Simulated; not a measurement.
# Be3TeO2: a trial structure relaxed

Aim: relax a trial structure of Be3TeO2 and see where it ends.

Computed with an electronic-structure code (DFT PBE, scalar-relativistic, plane waves, PAW, unless a step's input says otherwise).

### Step 1. Starting point

It takes space group P6/mmm (No. 191, hexagonal). Conventional cell: a = 3.758 Å, b = 3.758 Å, c = 6.719 Å, α = 90.00°, β = 90.00°, γ = 120.00°. Be (site symmetry mmm) has 4 Be at 1.88 Å and 2 Te at 1.88 Å as nearest neighbours. Te (site symmetry 6/mmm) has 2 O at 1.81 Å and 6 Be at 1.88 Å as nearest neighbours. Around O (site symmetry 6mm) lie 1 Te at 1.81 Å.

Structure file:

```cif
data_structure
_symmetry_space_group_name_H-M 'P6/mmm'
_symmetry_Int_Tables_number 191
_cell_length_a 3.7582
_cell_length_b 3.7582
_cell_length_c 6.7188
_cell_angle_alpha 90.000
_cell_angle_beta 90.000
_cell_angle_gamma 120.000
_cell_volume 82.18
loop_
_atom_site_label
_atom_site_type_symbol
_atom_site_symmetry_multiplicity
_atom_site_Wyckoff_symbol
_atom_site_fract_x
_atom_site_fract_y
_atom_site_fract_z
_atom_site_occupancy
Be1 Be 3 g 0.50000 0.00000 0.50000 1
Te1 Te 1 b 0.00000 0.00000 0.50000 1
O1 O 2 e 0.00000 0.00000 0.23029 1
```

Recipe of the guess: random cell by space group and Wyckoff sites (P6/mmm, No. 191). The dimensions are guesses.

### Step 2. Probe: one point on a coarse mesh

Contents of input.yaml:

```yaml
crystal:
  lattice:
    - [3.75823889, 0.0, 0.0]
    - [-1.87911945, 3.25473035, 0.0]
    - [0.0, 0.0, 6.71875209]
  atoms:
    - { symbol: Be, position: [0.5, 0.0, 0.5] }
    - { symbol: Be, position: [0.0, 0.5, 0.5] }
    - { symbol: Be, position: [0.5, 0.5, 0.5] }
    - { symbol: Te, position: [0.0, 0.0, 0.5] }
    - { symbol: O, position: [0.0, 0.0, 0.23028857] }
    - { symbol: O, position: [0.0, 0.0, 0.76971143] }
basis:
  ecutwfc: 420
kpoints:
  mp_grid: { grid: [6, 6, 4] }
hamiltonian:
  xc: pbe
scf:
  occupations: { method: gaussian, width: 0.1 }
  lower_state_search: "off"
output:
  forces: true
  stress: true
  eigenvalues: true
```

Command:

```bash
$ dft run input.yaml --threads 1 --pin off --max-ram 2560MiB --backend cpu --events-out ev --progress --plain --runs-dir out
```

Log, shortened:

```text
Warning: RAYON_NUM_THREADS=1 ignored (pool sized by the plan → 1); use --threads N
[...]
Pseudopotentials: kind: paw
Pseudopotential: Be, paw, valence charge 2, recommended cutoff 420 eV (normal), Be.paw
Pseudopotential: Te, paw, valence charge 16, recommended cutoff 420 eV (normal), Te.paw
Pseudopotential: O, paw, valence charge 6, recommended cutoff 420 eV (normal), O.paw
Functional definition: PBE
[...]
Crystal: 6 atoms, lattice volume = 82.184 Å³
Basis set: ecut = 420 eV, 1619 PW (Γ), exchange–correlation on 54×54×90 points (8 copies of the dense FFT grid, shifted against one another)
Bands: 23, of which v1, the nominal top of the filled ones, is band 17 counted from 1 (16 counted from 0)
Symmetry: 24 space group operations
[...]
SCF converged after 8 iterations
Free energy (F): -8372.774305 eV
[...]
E sigma→0 (E₀):  -8372.770473 eV
Entropy (-TS):   -0.007664 eV (-1.277 meV/atom)
Fermi energy:    4.160398 eV
[...]
--- Forces (eV/Å), atoms counted from 1 ---
  atom   1  Be     0.00000000     0.00000000     0.00000000
  atom   2  Be     0.00000000    -0.00000000     0.00000000
  atom   3  Be     0.00000000     0.00000000     0.00000000
  atom   4  Te     0.00000000     0.00000000     0.00000000
  atom   5  O      0.00000000    -0.00000000    -4.72032855
  atom   6  O      0.00000000    -0.00000000     4.72032855
[...]
--- Stress (GPa, compression-positive) ---
      100.788009      -0.000000       0.000000
       -0.000000     100.788009       0.000000
        0.000000       0.000000      33.700336
  P = ⅓ Tr σ = 78.4255 GPa (784.255 kbar)
--- Band table (eV; the first three rows and the last of 21) ---
[... band rows left out ...]
[...]
```

It took 7.3 s on 1 thread of Intel Xeon at 2.50GHz (Skylake/Cascade Lake), shared host; peak memory 0.38 GiB.

The probe gives pressure 78.4 GPa, largest force 4.72 eV/Å, gap on this mesh none (metal). A cheap, loose relaxation comes first.

### Step 3. A loose first relaxation

Changes to input.yaml since step 2:

```diff
@@ -25 +25,6 @@
   eigenvalues: true
+relax:
+  adjacent_minimum: "off"
+  f_tol: 0.04
+  max_steps: 70
+  cell: { stress_tol: 0.4 }
```

Command:

```bash
$ dft run input.yaml --threads 1 --pin off --max-ram 2560MiB --backend cpu --events-out ev --progress --plain --runs-dir out
```

Log:

```text
Warning: RAYON_NUM_THREADS=1 ignored (pool sized by the plan → 1); use --threads N
Engine: dft, x86_64-unknown-linux-gnu
Pseudopotentials: kind: paw
Pseudopotential: Be, paw, valence charge 2, recommended cutoff 420 eV (normal), Be.paw
Pseudopotential: Te, paw, valence charge 16, recommended cutoff 420 eV (normal), Te.paw
Pseudopotential: O, paw, valence charge 6, recommended cutoff 420 eV (normal), O.paw
Functional definition: PBE
  parameter kappa = 0.804
  parameter beta = 0.06672455060314922
  exchange = pbe_x(kappa = kappa, mu = beta*pi^2/3)
  correlation = pbe_c(beta = beta)
Crystal: 6 atoms, lattice volume = 82.184 Å³
Basis set: ecut = 420 eV, 1619 PW (Γ), exchange–correlation on 54×54×90 points (8 copies of the dense FFT grid, shifted against one another)
Bands: 23, of which v1, the nominal top of the filled ones, is band 17 counted from 1 (16 counted from 0)
Symmetry: 24 space group operations
Space group: P6/mmm (ITA 191), of the structure as read, at distance tolerance 4.3e-5 Å
k-points: 21 of 144
Non-local potential: Be, projectors of the file, l = 0: 2, l = 1: 2, l = 2: 1
Non-local potential: Te, projectors of the file, l = 0: 2, l = 1: 2, l = 2: 2, l = 3: 2
Non-local potential: O, projectors of the file, l = 0: 2, l = 1: 2, l = 2: 1
PAW form: soft (Blöchl's): semilocal exchange-correlation on the pseudo side does not see the compensation charge
PAW one-centre angular grid: Be, 110 points (default); XC on 64 Gauss nodes
PAW one-centre angular grid: Te, 590 points (default); XC on 64 Gauss nodes
PAW one-centre angular grid: O, 110 points (default); XC on 64 Gauss nodes
Initial density: superposition of atomic densities (neutral atoms: chi_scale 0, normalization atom), corrected by the library's trained network
Initial wavefunctions: pseudopotential atomic-orbital guess
Functional: x = pbe(κ = 0.804, μ = 0.2195149727645171), c = pbe(β = 0.06672455060314922)
SCF iter   1: F=—  HF=-8373.195527 eV  |F-HF|=—  |Δ(HF+E_count)|=         —  Δρ=3.61e-2  dr2=2.38e0  ethr=1.77e-3  ⟨swp⟩=9.7  Hψ=3373  notcnv=0  defer=5
preconditioner: auto → LDOS  [insulator: Δε(μ)=0.427 eV  Ē_g=12.157 eV  σ=0.100 eV  W_gap=0.50  n_scr=22 (ndim 8)  ℏωp=20.1 eV  f_vac=0.267  D(μ)=0.85/eV (n_scr^D=2)  ε∞_Penn≈3.7  β→1.0]
SCF iter   2: F=—  HF=-8373.137126 eV  |F-HF|=—  |Δ(HF+E_count)|=   5.84e-2  Δρ=4.25e-2  dr2=2.39e0  ethr=1.77e-3  ⟨swp⟩=3.2  Hψ=1087  notcnv=0  defer=33
SCF iter   3: F=—  HF=-8372.776378 eV  |F-HF|=—  |Δ(HF+E_count)|=   3.61e-1  Δρ=4.31e-3  dr2=1.04e-2  ethr=1.77e-3  ⟨swp⟩=2.7  Hψ=897  notcnv=0  defer=33
SCF iter   4: F=—  HF=-8372.774669 eV  |F-HF|=—  |Δ(HF+E_count)|=   1.71e-3  Δρ=1.49e-3  dr2=1.77e-3  ethr=3.05e-5  ⟨swp⟩=2.1  Hψ=886  notcnv=0  defer=33
SCF iter   5: F=—  HF=-8372.774419 eV  |F-HF|=—  |Δ(HF+E_count)|=   2.51e-4  Δρ=3.43e-4  dr2=1.08e-4  ethr=5.20e-6  ⟨swp⟩=2.0  Hψ=580  notcnv=0  defer=33
SCF iter   6: F=—  HF=-8372.774416 eV  |F-HF|=—  |Δ(HF+E_count)|=   2.65e-6  Δρ=7.95e-5  dr2=7.12e-6  ethr=3.17e-7  ⟨swp⟩=2.1  Hψ=673  notcnv=0  defer=33
SCF iter   7: F=—  HF=-8372.774305 eV  |F-HF|=—  |Δ(HF+E_count)|=   1.11e-4  Δρ=1.49e-5  dr2=3.17e-7  ethr=2.09e-8  ⟨swp⟩=2.0  Hψ=650  notcnv=0  defer=33
SCF iter   8: F=-8372.774305 eV  HF=-8372.774305 eV  |F-HF|=1.35e-9  |Δ(HF+E_count)|=   2.53e-8  Δρ=1.64e-6  dr2=2.75e-9  ethr=2.94e-10  ⟨swp⟩=12.4  Hψ=2663  notcnv=0
SCF 1 converged in 8 iterations: F = -8372.774305 eV  dr2 = 2.75e-9
relax step   1: F+E_penalty+E_count = -8372.77430479 eV  Δ(F+E_penalty+E_count) = +0.000e0 eV  max|allowed force component| = 4.720e0 eV/Å  Δτ_max = 0.0000 Å  P = +78.425 GPa  Ω = 82.184 Å³  (8 SCF iters, dr2 threshold 1.00e-7 eV, accepted)
Crystal: 6 atoms, lattice volume = 91.310 Å³
Basis set: ecut = 420 eV, 1823 PW (Γ), exchange–correlation on 54×54×90 points (8 copies of the dense FFT grid, shifted against one another)
Initial density: handed on by an earlier stage of this run
Initial wavefunctions: those handed on with the density
SCF iter   1: F=—  HF=-8377.647265 eV  |F-HF|=—  |Δ(HF+E_count)|=         —  Δρ=2.11e-2  dr2=1.25e0  ethr=3.10e-3  ⟨swp⟩=8.1  Hψ=2567  notcnv=0
preconditioner: auto → LDOS  [insulator: Δε(μ)=0.358 eV  Ē_g=11.254 eV  σ=0.100 eV  W_gap=0.75  n_scr=22 (ndim 8)  ℏωp=19.0 eV  f_vac=0.275  D(μ)=1.13/eV (n_scr^D=2)  ε∞_Penn≈3.9  β→1.0]
SCF iter   2: F=—  HF=-8377.397741 eV  |F-HF|=—  |Δ(HF+E_count)|=   2.50e-1  Δρ=1.27e-2  dr2=2.42e-1  ethr=3.10e-3  ⟨swp⟩=2.2  Hψ=803  notcnv=0  defer=33
SCF iter   3: F=—  HF=-8377.366606 eV  |F-HF|=—  |Δ(HF+E_count)|=   3.11e-2  Δρ=3.65e-3  dr2=1.55e-2  ethr=7.13e-4  ⟨swp⟩=2.0  Hψ=852  notcnv=0  defer=33
SCF iter   4: F=—  HF=-8377.365057 eV  |F-HF|=—  |Δ(HF+E_count)|=   1.55e-3  Δρ=4.22e-4  dr2=1.58e-4  ethr=4.57e-5  ⟨swp⟩=2.0  Hψ=603  notcnv=0  defer=33
SCF iter   5: F=—  HF=-8377.365003 eV  |F-HF|=—  |Δ(HF+E_count)|=   5.39e-5  Δρ=1.42e-4  dr2=1.09e-5  ethr=4.65e-7  ⟨swp⟩=2.4  Hψ=809  notcnv=0  defer=33
SCF iter   6: F=-8377.365004 eV  HF=-8377.365005 eV  |F-HF|=1.45e-7  |Δ(HF+E_count)|=   1.08e-6  Δρ=2.34e-5  dr2=2.93e-7  ethr=1.76e-9  ⟨swp⟩=11.0  Hψ=2983  notcnv=0
SCF 2 converged in 6 iterations: F = -8377.365004 eV  dr2 = 2.93e-7
relax step   2: F+E_penalty+E_count = -8377.36500442 eV  Δ(F+E_penalty+E_count) = -4.591e0 eV  max|allowed force component| = 1.601e0 eV/Å  Δτ_max = 0.0526 Å  P = +46.010 GPa  Ω = 91.310 Å³  energy of the carried Pulay correction = -1.773e-2 eV  (6 SCF iters, dr2 threshold 6.00e-7 eV, accepted)
Crystal: 6 atoms, lattice volume = 100.465 Å³
Basis set: ecut = 420 eV, 1967 PW (Γ), exchange–correlation on 54×54×90 points (8 copies of the dense FFT grid, shifted against one another)
SCF iter   1: F=—  HF=-8380.390112 eV  |F-HF|=—  |Δ(HF+E_count)|=         —  Δρ=2.21e-2  dr2=1.33e0  ethr=3.10e-3  ⟨swp⟩=7.9  Hψ=2432  notcnv=0
preconditioner: auto → LDOS  [metal: Δε(μ)=0.095 eV  Ē_g=10.715 eV  σ=0.100 eV  W_gap=0.45  n_scr=22 (ndim 8)  ℏωp=18.1 eV  f_vac=0.280  D(μ)=1.01/eV (n_scr^D=2)  β→1.0]
SCF iter   2: F=—  HF=-8380.244377 eV  |F-HF|=—  |Δ(HF+E_count)|=   1.46e-1  Δρ=2.35e-2  dr2=8.08e-1  ethr=3.10e-3  ⟨swp⟩=2.4  Hψ=824  notcnv=0  defer=30
SCF iter   3: F=—  HF=-8380.141757 eV  |F-HF|=—  |Δ(HF+E_count)|=   1.03e-1  Δρ=3.84e-3  dr2=2.99e-2  ethr=2.38e-3  ⟨swp⟩=2.0  Hψ=778  notcnv=0  defer=30
SCF iter   4: F=—  HF=-8380.136831 eV  |F-HF|=—  |Δ(HF+E_count)|=   4.93e-3  Δρ=4.63e-4  dr2=2.69e-4  ethr=8.78e-5  ⟨swp⟩=2.0  Hψ=619  notcnv=0  defer=30
SCF iter   5: F=—  HF=-8380.136645 eV  |F-HF|=—  |Δ(HF+E_count)|=   1.86e-4  Δρ=1.84e-4  dr2=3.14e-5  ethr=7.92e-7  ⟨swp⟩=2.2  Hψ=718  notcnv=0  defer=30
SCF iter   6: F=—  HF=-8380.136646 eV  |F-HF|=—  |Δ(HF+E_count)|=   6.47e-7  Δρ=3.86e-5  dr2=1.08e-6  ethr=9.24e-8  ⟨swp⟩=2.1  Hψ=691  notcnv=0  defer=30
SCF iter   7: F=-8380.136646 eV  HF=-8380.136646 eV  |F-HF|=3.56e-8  |Δ(HF+E_count)|=   7.72e-8  Δρ=6.40e-6  dr2=6.44e-8  ethr=1.76e-9  ⟨swp⟩=11.9  Hψ=2583  notcnv=0
SCF 3 converged in 7 iterations: F = -8380.136646 eV  dr2 = 6.44e-8
relax step   3: F+E_penalty+E_count = -8380.13664561 eV  Δ(F+E_penalty+E_count) = -2.772e0 eV  max|allowed force component| = 4.853e-1 eV/Å  Δτ_max = 0.0184 Å  P = +26.425 GPa  Ω = 100.465 Å³  energy of the carried Pulay correction = -3.374e-2 eV  (7 SCF iters, dr2 threshold 6.00e-7 eV, accepted)
[... from here on, the SCF cycles and remarks between the steps are left out ...]
relax step   4: F+E_penalty+E_count = -8381.75982755 eV  Δ(F+E_penalty+E_count) = -1.623e0 eV  max|allowed force component| = 2.436e-2 eV/Å  Δτ_max = 0.0089 Å  P = +13.048 GPa  Ω = 109.602 Å³  energy of the carried Pulay correction = -4.822e-2 eV  (7 SCF iters, dr2 threshold 6.00e-7 eV, accepted)
relax step   5: F+E_penalty+E_count = -8382.51576938 eV  Δ(F+E_penalty+E_count) = -7.559e-1 eV  max|allowed force component| = 1.118e-1 eV/Å  Δτ_max = 0.0167 Å  P = +3.396 GPa  Ω = 117.803 Å³  energy of the carried Pulay correction = -6.012e-2 eV  (6 SCF iters, dr2 threshold 6.00e-7 eV, accepted)
relax step   6: F+E_penalty+E_count = -8382.62978125 eV  Δ(F+E_penalty+E_count) = -1.140e-1 eV  max|allowed force component| = 3.368e-2 eV/Å  Δτ_max = 0.0839 Å  P = +0.587 GPa  Ω = 116.575 Å³  energy of the carried Pulay correction = -5.840e-2 eV  (6 SCF iters, dr2 threshold 6.00e-7 eV, accepted)
relax step   7: F+E_penalty+E_count = -8382.62941107 eV  Δ(F+E_penalty+E_count) = +3.702e-4 eV  max|allowed force component| = 1.607e-2 eV/Å  Δτ_max = 0.0171 Å  P = +0.019 GPa  Ω = 118.002 Å³  energy of the carried Pulay correction = -6.039e-2 eV  (5 SCF iters, dr2 threshold 6.00e-7 eV, accepted)
relax step   8: F+E_penalty+E_count = -8383.41406964 eV  Δ(F+E_penalty+E_count) = -7.847e-1 eV  max|allowed force component| = 4.270e-2 eV/Å  Δτ_max = 0.0000 Å  P = +6.413 GPa  Ω = 118.002 Å³  stress off target by 8.74e0 GPa  SCF on the basis re-selected at this cell (its energy is not comparable with the rows above)  (7 SCF iters)
relax step   9: F+E_penalty+E_count = -8383.67526459 eV  Δ(F+E_penalty+E_count) = -2.612e-1 eV  max|allowed force component| = 7.717e-2 eV/Å  Δτ_max = 0.0352 Å  P = +2.801 GPa  Ω = 126.961 Å³  energy of the carried Pulay correction = -1.709e-2 eV  (6 SCF iters, dr2 threshold 6.00e-7 eV, accepted)
relax step  10: F+E_penalty+E_count = -8383.71052614 eV  Δ(F+E_penalty+E_count) = -3.526e-2 eV  max|allowed force component| = 4.930e-2 eV/Å  Δτ_max = 0.0921 Å  P = -0.760 GPa  Ω = 141.743 Å³  energy of the carried Pulay correction = -5.969e-2 eV  (6 SCF iters, dr2 threshold 6.00e-7 eV, accepted)
relax step  11: F+E_penalty+E_count = -8383.72465016 eV  Δ(F+E_penalty+E_count) = -1.412e-2 eV  max|allowed force component| = 7.178e-2 eV/Å  Δτ_max = 0.0088 Å  P = +0.072 GPa  Ω = 138.945 Å³  energy of the carried Pulay correction = -5.175e-2 eV  (5 SCF iters, dr2 threshold 6.00e-7 eV, accepted)
relax step  12: F+E_penalty+E_count = -8383.72485654 eV  Δ(F+E_penalty+E_count) = -2.064e-4 eV  max|allowed force component| = 4.478e-4 eV/Å  Δτ_max = 0.0003 Å  P = -0.002 GPa  Ω = 138.988 Å³  energy of the carried Pulay correction = -5.183e-2 eV  (4 SCF iters, dr2 threshold 3.22e-7 eV, accepted)
Basis set: ecut = 420 eV, 2639 PW (Γ), exchange–correlation on 72×72×96 points (8 copies of the dense FFT grid, shifted against one another)
iter 1 solved again at ethr=6.03e-6 eV; its pass at ethr=3.10e-3 eV (dr2=2.05e-3 eV) is discarded
SCF iter   1: F=—  HF=-8383.785451 eV  |F-HF|=—  |Δ(HF+E_count)|=         —  Δρ=1.29e-3  dr2=5.22e-4  ethr=6.03e-6  ⟨swp⟩=2.5  Hψ=4119  notcnv=0
preconditioner: auto → LDOS  [metal: Δε(μ)=0.050 eV  Ē_g=8.972 eV  σ=0.100 eV  W_gap=0.27  n_scr=22 (ndim 8)  ℏωp=15.4 eV  f_vac=0.316  D(μ)=1.31/eV (n_scr^D=2)  β→1.0]
SCF iter   2: F=—  HF=-8383.787887 eV  |F-HF|=—  |Δ(HF+E_count)|=   2.44e-3  Δρ=7.74e-4  dr2=7.80e-4  ethr=1.53e-6  ⟨swp⟩=2.8  Hψ=764  notcnv=0
SCF iter   3: F=—  HF=-8383.787750 eV  |F-HF|=—  |Δ(HF+E_count)|=   1.37e-4  Δρ=9.66e-5  dr2=3.98e-6  ethr=1.53e-6  ⟨swp⟩=2.0  Hψ=632  notcnv=0
SCF iter   4: F=—  HF=-8383.787722 eV  |F-HF|=—  |Δ(HF+E_count)|=   2.79e-5  Δρ=2.16e-5  dr2=4.77e-7  ethr=1.17e-8  ⟨swp⟩=2.0  Hψ=741  notcnv=0
SCF iter   5: F=—  HF=-8383.787720 eV  |F-HF|=—  |Δ(HF+E_count)|=   1.49e-6  Δρ=2.87e-6  dr2=9.26e-9  ethr=1.40e-9  ⟨swp⟩=2.0  Hψ=630  notcnv=0
SCF iter   6: F=-8383.787720 eV  HF=-8383.787720 eV  |F-HF|=1.27e-11  |Δ(HF+E_count)|=   3.52e-9  Δρ=5.05e-7  dr2=3.04e-10  ethr=1.13e-11  ⟨swp⟩=6.3  Hψ=2286  notcnv=0
SCF 13 converged in 6 iterations: F = -8383.787720 eV  dr2 = 3.04e-10
relax step  13: F+E_penalty+E_count = -8383.78772043 eV  Δ(F+E_penalty+E_count) = -6.286e-2 eV  max|allowed force component| = 1.088e-3 eV/Å  Δτ_max = 0.0000 Å  P = +0.351 GPa  Ω = 138.988 Å³  stress off target by 3.54e-1 GPa  SCF on the basis re-selected at this cell (its energy is not comparable with the rows above)  (6 SCF iters)
basis re-selected at this cell: Δ(F+E_penalty+E_count) = -6.286e-2 eV, ΔP = +0.353 GPa vs the last step (what re-selecting the basis moved, of the pressure what is left beyond the Pulay correction that the steps carried, after the strain that the cell walked since its last selection, with what the two solves' SCF thresholds leave and, on support functions, any second-order correction that the steps lacked; it is no measure of the basis error at this ecutwfc). The dense FFT grid was sized anew with the basis: this SCF ran on 36×36×48 points, the steps before it on 32×32×45, so part of this shift can come from that change (see relax.cell in the input reference). This SCF's stress stands 3.54e-1 GPa from its target on what of the cell is left free (relax.cell.stress_tol is 4.00e-1 GPa) and its largest allowed force component is 1.09e-3 eV/Å (relax.f_tol is 4.00e-2 eV/Å): within both
SCF converged after 6 iterations
Free energy (F): -8383.787720 eV
Harris-Foulkes:  -8383.787720 eV  (|F-HF|=1.27e-11)
Internal energy: -8383.781157 eV  (E = F + TS)
E sigma→0 (E₀):  -8383.784439 eV
Entropy (-TS):   -0.006563 eV (-1.094 meV/atom)
Fermi energy:    1.122136 eV
--- Per-component energies (eV) ---
  E_band       = -486.218875
  E_kinetic    = 580.029757
  E_local      = -3869.234314  (includes V_loc(G=0)·N_el)
  E_nonlocal   = -198.908513
  E_hartree    = 1902.802671
  E_xc         = -324.285051
  E_vxc        = -345.883710  (∫ρ·V_xc dr)
  E_paw        = -5158.351254  (= ΣΔE_a)
  E_vpaw       = -457.831354  (= ΣTr[D̂ρ^β])
  E_aug_tail   = 0.004498  (compensation charges beyond the density's cutoff)
  E_ewald      = -1315.838950
  E_smearing   = -0.006563  (= −TS)
  E_closure    = 0.000000  (closes the sum)
  Σ components = -8383.787720   (vs F -8383.787720, Δ=0.00e0)
--- Forces (eV/Å), atoms counted from 1 ---
  atom   1  Be    -0.00000000    -0.00000000     0.00000000
  atom   2  Be    -0.00000000     0.00000000     0.00000000
  atom   3  Be     0.00000000     0.00000000     0.00000000
  atom   4  Te     0.00000000     0.00000000     0.00000000
  atom   5  O      0.00000000     0.00000000    -0.00108799
  atom   6  O      0.00000000     0.00000000     0.00108799
  max |Σ_I F_I| component: 5.78e-19 eV/Å
--- Stress (GPa, compression-positive) ---
        0.354368       0.000000       0.000000
        0.000000       0.354368       0.000000
        0.000000       0.000000       0.344830
  P = ⅓ Tr σ = 0.3512 GPa (3.512 kbar)
--- Band table (eV; the first three rows and the last of 21) ---
  k-point 0: bands = ["-37.1046", "-37.1046", "-36.9825", "-36.9220", "-36.9220", "-16.6635", "-15.8643", "-10.0771", "-4.8343", "-4.8343", "-2.8430", "-2.2631", "-0.9184", "-0.1413", "-0.1413", "0.7529", "0.7529", "1.2932", "2.0000", "2.3875", "2.3875", "6.4019", "6.4019"]
  k-point 1: bands = ["-37.1046", "-37.1046", "-36.9825", "-36.9220", "-36.9220", "-16.6489", "-15.8874", "-10.0401", "-4.8321", "-4.8321", "-3.0573", "-2.1439", "-0.9180", "-0.1877", "-0.1877", "0.8030", "0.8030", "1.1736", "2.2344", "2.3897", "2.3897", "6.3845", "6.3845"]
  k-point 2: bands = ["-37.1046", "-37.1046", "-36.9825", "-36.9220", "-36.9220", "-16.6335", "-15.9113", "-10.0027", "-4.8298", "-4.8298", "-3.2263", "-2.0674", "-0.9176", "-0.2299", "-0.2299", "0.8489", "0.8489", "1.0851", "2.3920", "2.3920", "2.4392", "6.3673", "6.3673"]
  k-point 20: bands = ["-37.1052", "-37.1052", "-36.9828", "-36.9221", "-36.9221", "-16.6046", "-15.8992", "-9.7724", "-5.8272", "-5.8272", "-3.1035", "-0.6846", "-0.6846", "-0.3940", "-0.3940", "0.2886", "1.1847", "1.1847", "3.6844", "3.6844", "4.9250", "5.3394", "7.8968"]
--- Relaxed structure (11 steps of the walk, 11 accepted, 2 SCFs on fresh bases) ---
  F+E_penalty+E_count = -8383.78772043 eV   max|allowed force component| = 1.088e-3 eV/Å   (the final SCF, on the basis selected at the relaxed cell)
  cell:  # Å, volume = 138.9876 Å³
    - [4.833354651332127, 3.7125613977827278e-9, 0.0]
    - [-2.416677328881236, 4.185807911697019, 0.0]
    - [0.0, 0.0, 6.8698640147626815]
  atoms:
    - { symbol: Be, position: [0.5, -5.169878828456423e-26, 0.5] }
    - { symbol: Be, position: [0.0, 0.5, 0.5] }
    - { symbol: Be, position: [0.5, 0.5, 0.5] }
    - { symbol: Te, position: [-1.596471455457162e-34, 5.320456536118516e-34, 0.5] }
    - { symbol: O, position: [8.730554740144508e-36, -6.145902920036362e-35, 0.22357355597805045] }
    - { symbol: O, position: [-1.1076721095389145e-34, -8.025886585534487e-35, 0.7764264440219495] }
```

Wall time 95 s (1 thread of Intel Xeon at 2.50GHz (Skylake/Cascade Lake), shared host); peak memory 0.44 GiB.

Relaxation path:

| step | E - E(step 1) (eV/cell) | largest force component (eV/Å) | pressure (GPa) | volume (Å³) |
| --- | --- | --- | --- | --- |
| 1 | 0.0000 | 4.7203 | 78.43 | 82.18 |
| 2 | -4.5907 | 1.6011 | 46.01 | 91.31 |
| 3 | -7.3623 | 0.4853 | 26.43 | 100.46 |
| 4 | -8.9855 | 0.0244 | 13.05 | 109.60 |
| 5 | -9.7415 | 0.1118 | 3.40 | 117.80 |
| 6 | -9.8555 | 0.0337 | 0.59 | 116.58 |
| 7 | -9.8551 | 0.0161 | 0.02 | 118.00 |
| 8 | -10.6398 | 0.0427 | 6.41 | 118.00 |
| 9 | -10.9010 | 0.0772 | 2.80 | 126.96 |
| 10 | -10.9362 | 0.0493 | -0.76 | 141.74 |
| 11 | -10.9503 | 0.0718 | 0.07 | 138.95 |
| 12 | -10.9506 | 0.0004 | 0.00 | 138.99 |
| 13 | -11.0134 | 0.0011 | 0.35 | 138.99 |

Step 1 is the start. Steps 8, 13 each repeat the geometry before them on a plane-wave basis chosen anew, so the energy can jump there without any move.

|  | before | after | change |
| --- | --- | --- | --- |
| a (Å) | 3.758 | 4.833 | +28.6 % |
| b (Å) | 3.758 | 4.833 | +28.6 % |
| c (Å) | 6.719 | 6.870 | +2.2 % |
| volume (Å³/atom) | 13.70 | 23.16 | +69.1 % |
| shortest distance (Å) | 1.812 | 1.899 | +4.8 % |
| space group (0.01 Å) | P6/mmm | P6/mmm | same |

The end holds layers, chains or molecules that no bond joins, and this functional has no dispersion term, so the space between them comes out too large.

Forces and stress were held to the start's 24 operations: a distortion of lower symmetry was not tested.

[end of part 1 of 3]
